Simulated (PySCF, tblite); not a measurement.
# C2H6BrOSi radical: geometry, infrared bands and EPR parameters

What infrared bands and EPR parameters should C2H6BrOSi radical (`O[CH]C[SiH2]Br`) show?

Computed with tblite 0.8.0 and PySCF 2.14.0, with density-fitted response routines of our own, on a single molecule in the gas phase. Atoms are numbered from 0 throughout.

**1. Starting geometry**

11 atoms, charge 0, multiplicity 2; geometry from: force field or distance geometry start.

Bonds of the start (Å): O0–C1 1.37, C1–C2 1.46, C2–Si3 1.89, Si3–Br4 2.28, O0–H5 0.99, C1–H6 1.09, C2–H7 1.12, C2–H8 1.12, Si3–H9 1.47, Si3–H10 1.46.

**2. Optimising the geometry with GFN2-xTB**

What the job is given:

```
{"job": {"kind": "relax", "xc": "GFN2-xTB", "basis": "xTB"}, "charge": 0, "multiplicity": 2}
O      1.754300     0.285100     1.158900
C      1.001900    -0.635600     0.481700
C      0.236200    -0.208500    -0.685900
Si    -1.490300     0.338900    -0.159700
Br    -1.668200     0.305300     2.115900
H      2.176500     0.933400     0.548300
H      1.304500    -1.676000     0.542400
H      0.183700    -1.023200    -1.450200
H      0.774000     0.645300    -1.160700
H     -2.435800    -0.626200    -0.749400
H     -1.831400     1.664000    -0.667300
```

Started as:

```sh
> OMP_NUM_THREADS=1 python probes_run.py task.json out
```

One launch serves the whole session: the jobs run in the order shown.

Standard output:

```text
step      E/eV     max force
  0    -467.33067    1.403
  1    -467.39572    0.795
  2    -467.43342    0.482
  3    -467.46740    0.624
  4    -467.50071    0.824
  5    -467.53572    0.621
  6    -467.56069    0.436
  7    -467.57404    0.413
  8    -467.58991    0.467
  9    -467.60496    0.517
 10    -467.61886    0.411
 11    -467.63037    0.306
 12    -467.63747    0.263
 13    -467.64163    0.296
 14    -467.64497    0.262
 15    -467.64795    0.159
 16    -467.65029    0.153
 17    -467.65169    0.116
 18    -467.65343    0.107
 19    -467.65434    0.073
 20    -467.65498    0.066
 21    -467.65560    0.066
 22    -467.65642    0.090
 23    -467.65731    0.105
 24    -467.65830    0.123
 25    -467.65933    0.100
 26    -467.66024    0.066
 27    -467.66089    0.082
 28    -467.66132    0.071
 29    -467.66167    0.057
 30    -467.66203    0.046
 31    -467.66236    0.052
 32    -467.66263    0.061
 33    -467.66290    0.053
 34    -467.66324    0.050
 35    -467.66358    0.043
 36    -467.66379    0.028
 37    -467.66386    0.015
 38    -467.66390    0.017
 39    -467.66396    0.021
 40    -467.66404    0.024
 41    -467.66411    0.023
 42    -467.66417    0.019
 43    -467.66422    0.020
 44    -467.66430    0.026
 45    -467.66442    0.029
 46    -467.66455    0.027
 47    -467.66465    0.031
 48    -467.66473    0.031
 49    -467.66486    0.042
 50    -467.66509    0.050
 51    -467.66543    0.054
 52    -467.66582    0.058
 53    -467.66624    0.070
 54    -467.66687    0.096
 55    -467.66824    0.147
 56    -467.67087    0.292
 57    -467.67542    0.329
 58    -467.67928    0.521
 59    -467.69452    0.386
 60    -467.70611    0.396
 61    -467.71430    0.533
 62    -467.72277    0.506
 63    -467.73499    0.264
 64    -467.74070    0.549
 65    -467.74049    0.892
 66    -467.75044    0.182
 67    -467.75739    0.266
 68    -467.76187    0.205
 69    -467.76889    0.249
 70    -467.77166    0.132
 71    -467.77304    0.112
 72    -467.77355    0.175
 73    -467.77441    0.104
 74    -467.77492    0.058
 75    -467.77529    0.046
 76    -467.77562    0.035
 77    -467.77594    0.048
 78    -467.77615    0.040
 79    -467.77631    0.030
 80    -467.77643    0.026
 81    -467.77655    0.034
 82    -467.77668    0.034
 83    -467.77682    0.026
 84    -467.77692    0.025
 85    -467.77699    0.026
 86    -467.77705    0.025
 87    -467.77712    0.025
 88    -467.77719    0.020
 89    -467.77724    0.011
 90    -467.77727    0.011
 91    -467.77728    0.009
```

Step by step: (not every step is listed)

| step | energy from step 0 (eV) | largest force (eV/Å) |
| --- | --- | --- |
| 0 | 0.0000 | 1.4029 |
| 1 | -0.0650 | 0.7946 |
| 2 | -0.1028 | 0.4823 |
| 3 | -0.1367 | 0.6237 |
| 4 | -0.1700 | 0.8238 |
| 5 | -0.2051 | 0.6209 |
| 6 | -0.2300 | 0.4364 |
| 7 | -0.2434 | 0.4127 |
| 8 | -0.2592 | 0.4666 |
| 15 | -0.3173 | 0.1592 |
| 22 | -0.3258 | 0.0897 |
| 29 | -0.3310 | 0.0574 |
| 36 | -0.3331 | 0.0279 |
| 43 | -0.3336 | 0.0203 |
| 50 | -0.3344 | 0.0496 |
| 57 | -0.3447 | 0.3290 |
| 64 | -0.4100 | 0.5491 |
| 71 | -0.4424 | 0.1121 |
| 78 | -0.4455 | 0.0401 |
| 85 | -0.4463 | 0.0256 |
| 86 | -0.4464 | 0.0255 |
| 87 | -0.4465 | 0.0248 |
| 88 | -0.4465 | 0.0205 |
| 89 | -0.4466 | 0.0110 |
| 90 | -0.4466 | 0.0107 |
| 91 | -0.4466 | 0.0094 |

Distances of close pairs at the start and the end, largest changes first:

| bond | before (Å) | after (Å) | change (Å) |
| --- | --- | --- | --- |
| Si3–Br4 | 2.283 | 2.227 | -0.056 |
| C2–Si3 | 1.886 | 1.933 | +0.047 |
| C2–H7 | 1.118 | 1.089 | -0.030 |
| Si3–H9 | 1.474 | 1.452 | -0.022 |
| C2–H8 | 1.115 | 1.094 | -0.021 |
| O0–H5 | 0.986 | 0.966 | -0.020 |
| C1–H6 | 1.085 | 1.074 | -0.011 |
| C1–C2 | 1.460 | 1.468 | +0.008 |

The final coordinates are the input of the step that follows.

**3. Harmonic vibrations with GFN2-xTB**

What the job is given:

```
{"job": {"kind": "ir", "xc": "GFN2-xTB", "basis": "xTB"}, "charge": 0, "multiplicity": 2}
O      1.675797    -0.330604     1.280208
C      1.138103    -0.814577     0.122975
C      0.361136     0.012597    -0.808839
Si    -1.446408     0.264064    -0.171556
Br    -1.233385     1.576825     1.615066
H      1.601463     0.631383     1.316166
H      1.087021    -1.887380     0.105696
H      0.325470    -0.470893    -1.783684
H      0.828589     0.993396    -0.938256
H     -2.015291    -0.985310     0.302099
H     -2.317070     1.013169    -1.065838
```

Standard output:

```text
mode    cm-1     km/mol
  1      53.8      2.48
  2      82.8      3.92
  3     143.6      0.95
  4     201.3     37.11
  5     273.5     11.51
  6     398.7     12.19
  7     414.3     34.51
  8     460.9     84.00
  9     483.7    133.88
 10     567.2     25.90
 11     642.0     56.41
 12     693.0    270.68
 13     760.8    187.14
 14     803.0    249.13
 15     984.4     84.03
 16    1079.3     36.72
 17    1177.5     37.22
 18    1207.3     20.16
 19    1251.1      3.07
 20    1364.6    175.50
 21    1451.1     11.15
 22    2319.4    283.45
 23    2364.6    191.16
 24    2928.3     31.88
 25    2993.9     17.28
 26    3136.1     18.92
 27    3505.0      4.90
```

The strongest bands and the atoms that carry them (share of the mass-weighted mode):

| cm⁻¹ | km/mol | atoms |
| --- | --- | --- |
| 484 | 133.9 | H6 41 %, H5 25 % |
| 693 | 270.7 | H10 31 %, C2 23 %, Si3 23 %, H9 14 % |
| 761 | 187.1 | H9 53 %, H10 39 % |
| 803 | 249.1 | C2 28 %, H7 24 %, H8 21 % |
| 984 | 84.0 | C2 31 %, C1 23 %, O0 21 %, H7 15 % |
| 1365 | 175.5 | C1 50 %, H6 19 %, O0 14 % |
| 2319 | 283.4 | H10 94 % |
| 2365 | 191.2 | H9 95 % |

**4. EPR parameters: B3LYP/def2-TZVP-core+pcH-1**

The job, as its differences from that of step 3:

```diff
@@ -1,2 +1,2 @@
-{"job": {"kind": "ir", "xc": "GFN2-xTB", "basis": "xTB"}, "charge": 0, "multiplicity": 2}
+{"job": {"kind": "epr", "basis": "pcH-1"}, "charge": 0, "multiplicity": 2}
 O      1.675797    -0.330604     1.280208
```

Level: UKS B3LYP, def2-TZVP-core on Br, pcH-1 on C H O Si, non-relativistic, mean-field spin-orbit, GIAO.

Standard output:

```text
UKS, coarse grid
  cycle   1  E = -3018.64724283  |g| = 1.62e+00
  cycle   2  E = -3018.56227992  |g| = 8.39e-01
  cycle   3  E = -3018.63649199  |g| = 6.15e-01
  cycle   4  E = -3018.75247166  |g| = 9.23e-02
  cycle   5  E = -3018.75406292  |g| = 3.17e-02
  cycle   6  E = -3018.75447421  |g| = 7.44e-03
  cycle   7  E = -3018.75450086  |g| = 1.48e-03
  cycle   8  E = -3018.75450446  |g| = 6.58e-04
UKS, final grid
  cycle   1  E = -3018.75448860  |g| = 6.93e-04
  cycle   2  E = -3018.75448855  |g| = 8.19e-04
  cycle   3  E = -3018.75448883  |g| = 1.01e-04
  cycle   4  E = -3018.75448883  |g| = 5.55e-05
  cycle   5  E = -3018.75448884  |g| = 1.65e-05
E = -3018.75448884 Eh   <S^2> = 0.7540 (exact 0.7500)
g shifts (ppm)      1          2          3
  rmc          -199       -199       -199
  gc             -4         28         25
  oz_so        -395       1709       2711
  total        -598       1539       2537
hyperfine (MHz)  atom isotope    a_iso     a_fc   dipolar eigenvalues
    0   17O     -21.13     -21.19    -66.58     31.89     34.69
    1   13C     115.04     115.10    -75.24    -73.96    149.19
    2   13C     -29.27     -29.28     -1.98     -1.05      3.04
    3  29Si    -192.92    -192.93    -18.78      8.39     10.39
    4  79Br       2.29       2.56     -5.42     -3.10      8.52
    5    1H     -12.38     -12.42    -13.89     -8.29     22.17
    6    1H     -54.94     -54.97    -35.03     -0.65     35.68
    7    1H      31.64      31.64     -4.98     -4.12      9.10
    8    1H      48.06      48.05     -4.42     -4.03      8.44
    9    1H      -2.98      -2.99     -2.99     -1.26      4.25
   10    1H      36.20      36.18     -1.97     -1.05      3.02
```

Wall time 1.8 min (1 thread of Arm Neoverse V1, shared host); peak memory 1 GiB.

Principal g values 2.00172, 2.00386, 2.00486; g(iso) = 2.00348, against 2.00232 for a free electron.

Mean a(iso) over the nuclei that a row names, and the largest dipolar term of the row (other rows stand at the frozen geometry):

| nuclei | isotope | a(iso) (MHz) | a(iso) (G, at g = 2.0023) | largest dipolar term (MHz) |
| --- | --- | --- | --- | --- |
| Si3 | 29Si | -192.9 | -68.8 | -18.8 |
| C1 | 13C | 115.0 | 41.0 | 149.2 |
| H6 | 1H | -54.9 | -19.6 | 35.7 |
| H7, H8 | 1H | 39.8 | 14.2 | 9.1 |
| C2 | 13C | -29.3 | -10.4 | 3.0 |
| O0 | 17O | -21.1 | -7.5 | -66.6 |
| H9, H10 | 1H | 16.6 | 5.9 | 4.2 |
| H5 | 1H | -12.4 | -4.4 | 22.2 |
| Br4 | 79Br | 2.3 | 0.8 | 8.5 |

Mulliken spin populations:

| atom | value (e) |
| --- | --- |
| O0 | 0.13 |
| C1 | 0.86 |
| C2 | -0.08 |
| Si3 | 0.07 |
| Br4 | 0.00 |
| H5 | -0.01 |
| H6 | -0.04 |
| H7 | 0.01 |
| H8 | 0.02 |
| H9 | 0.00 |
| H10 | 0.03 |

In first order the couplings over 0.8 MHz of 1H, 79Br give 144 distinct lines over 66.8 G, if the averaged nuclei exchange fast; the same motion can average rows kept apart here too.

The fields below are evaluated on a grid from the run's orbitals.

ELF in a plane through or near 4 of the atoms.

Values, 10 rows by 14 columns:
```
0.00 0.00 0.00 0.00 0.00 0.00 0.00 0.00 0.00 0.00 0.00 0.00 0.00 0.00
0.00 0.00 0.00 0.00 0.00 0.00 0.03 0.19 0.39 0.41 0.22 0.02 0.00 0.00
0.00 0.00 0.00 0.00 0.01 0.00 0.18 0.79 0.53 0.72 0.80 0.22 0.00 0.00
0.00 0.00 0.01 0.10 0.57 0.90 0.02 0.74 0.42 0.58 0.69 0.09 0.00 0.00
0.00 0.00 0.05 0.53 0.69 0.38 0.03 0.08 0.44 0.39 0.31 0.26 0.05 0.00
0.00 0.00 0.00 0.06 0.44 0.64 0.64 0.55 0.67 0.51 1.00 1.00 0.75 0.00
0.00 0.00 0.01 0.49 0.71 0.28 0.76 0.93 0.25 0.24 0.93 0.95 0.25 0.00
0.00 0.00 0.00 0.00 0.02 0.04 0.96 0.99 0.20 0.00 0.01 0.01 0.00 0.00
0.00 0.00 0.00 0.00 0.00 0.00 0.03 0.07 0.00 0.00 0.00 0.00 0.00 0.00
0.00 0.00 0.00 0.00 0.00 0.00 0.00 0.00 0.00 0.00 0.00 0.00 0.00 0.00
```
The map spans 10.6 Å across and 9.7 Å up, centred on the molecule. Atoms in the plane (x, y in Å): C2 (-0.2, -0.7), H5 (-1.6, 1.4), H7 (-0.1, -1.8), H10 (2.7, -0.3).

On the surface of density 0.002 e/bohr³ the electrostatic potential runs from -1.36 V near O0 to 2.07 V near H5.

The spin density lies nearest to C1 58 %; O0 15 %; H6 8 %.

**5. Summary of results**

| quantity | value |
| --- | --- |
| strongest single infrared mode (GFN2-xTB) | 2319 cm⁻¹, 283 km/mol |
| zero-point energy (GFN2-xTB) | 45.4 kcal/mol |
| g(iso) (B3LYP) | 2.00348 |
| ⟨S²⟩ | 0.754 (exact 0.75) |
| largest a(iso) (averaged by class) | 29Si on Si3, -192.9 MHz |
| potential on the surface of density 0.002 e/bohr³, 1st and 99th percentile | -1.36 V and 2.07 V |

**Reading.** Over 91 steps the energy fell by 0.447 eV; of the close pairs, Si3–Br4 changed most, 2.283 to 2.227 Å. All 27 modes are real, so the xTB geometry is a minimum. The strongest single mode, at 2319 cm⁻¹, moves mainly H10. GFN2-xTB is a fitted tight-binding method: band positions and strengths are rough. Its intensities can rank the bands wrongly. C1 carries the largest spin population, 0.86 e. The isotropic g lies 1.2 ppt above the free-electron value. The hyperfine terms hold no scalar relativity, which the heavier nuclei need. These values are for one conformer; the search (at its own cheap level) found 2 more, at 0.25, 0.40 kcal/mol, and measured spectra average over such forms.
